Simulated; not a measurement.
This script for an atomisation energy of BClH4OSi, SMILES OB([SiH3])Cl with the program, Python API holds a mistake.

`bclh4osi.py`
```python
"""Atomisation energy of BClH4OSi at the given geometry."""

from collections import Counter

import dft as az

BASIS = "cc-pDZ"
XC = "PBE0"
VDW = "d4"


def energy_of(molecule, charge=0, unpaired=0):
    calc = (
        molecule.calculation()
        .basis(gaussian=BASIS)
        .functional(XC, dispersion=VDW)
    )
    if charge:
        calc = calc.charge(charge)
    if unpaired:
        calc = calc.spin("collinear", total=unpaired)
    return calc.run(threads=1, backend="cpu").report["free_energy_ev"]

geometry_ang = [
    ("O", (-0.7852, 1.4075, -0.9541)),
    ("B", (-0.3334, 0.0903, -0.7946)),
    ("Si", (0.2049, -0.5167, 0.9439)),
    ("Cl", (-0.1727, -1.039, -2.2407)),
    ("H", (-0.0293, 1.9838, -1.2009)),
    ("H", (0.0697, 0.5844, 1.9325)),
    ("H", (1.6793, -0.9122, 0.9048)),
    ("H", (-0.5413, -1.6552, 1.3534)),
]
geometry = az.Crystal.molecule()
for symbol, xyz in geometry_ang:
    geometry = geometry.atom(symbol, xyz)

# Hund ground states
unpaired = {"O": 2, "B": 1, "Si": 2, "Cl": 1, "H": 1}
counts = Counter(site.symbol for site in geometry.cartesian_sites)
atom_energy = {s: energy_of(az.Crystal.molecule().atom(s, (0, 0, 0)), 0, unpaired[s]) for s in counts}
whole = energy_of(geometry, 0, 0)
for s, e in atom_energy.items():
    print(f"{s:2s} x{counts[s]}  {e:14.5f} eV")
print(f"BClH4OSi: {whole:.5f} eV")
split = sum(counts[s] * e for s, e in atom_energy.items()) - whole
print(f"atomisation energy (no zero-point term): {23.060548 * split:.1f} kcal/mol, {split / sum(counts.values()):.3f} eV an atom")
```

`python bclh4osi.py` gives:
```text
Traceback (most recent call last):
  File "bclh4osi.py", line 41, in <module>
    atom_energy = {s: energy_of(az.Crystal.molecule().atom(s, (0, 0, 0)), 0, unpaired[s]) for s in counts}
                      ~~~~~~~~~^^^^^^^^^^^^^^^^^^^^^^^^^^^^^^^^^^^^^^^^^^^^^^^^^^^^^^^^^^
  File "bclh4osi.py", line 22, in energy_of
    return calc.run(threads=1, backend="cpu").report["free_energy_ev"]
           ~~~~~~~~^^^^^^^^^^^^^^^^^^^^^^^^^^
  ...
dft.GaussianBasisError: pseudopotentials/gaussian/cc-pdz.bse can't be read: No such file or directory (os error 2)
```
(Library frames cut from the traceback.)

What is wrong, and how is it mended?

The fault: the library has no basis set of that name. Mended:

```diff
--- before
+++ after
@@ -6,3 +6,3 @@
 
-BASIS = "cc-pDZ"
+BASIS = "cc-pVDZ"
 XC = "PBE0"
```

The mended script runs so:

`python bclh4osi.py` gives:
```text
O  x1     -2040.66463 eV
B  x1      -669.83334 eV
Si x1     -7870.82154 eV
Cl x1    -12516.97454 eV
H  x4       -13.61358 eV
BClH4OSi: -23179.84573 eV
atomisation energy (no zero-point term): 624.9 kcal/mol, 3.387 eV an atom
```

Total energies depend on the basis set; only differences at equal settings carry meaning. The geometry is a force-field or estimated start, not a minimum of this method, and the basis set is short of its limit. All parts are taken at fixed geometry, without zero-point energy. For Al to Cl the sets with a tight d function, cc-pV(X+d)Z, are usual. Wall time of the script: 2.1 s on 1 thread of AMD EPYC 9B45 (Zen 5) (shared host), peak memory 0.21 GiB.
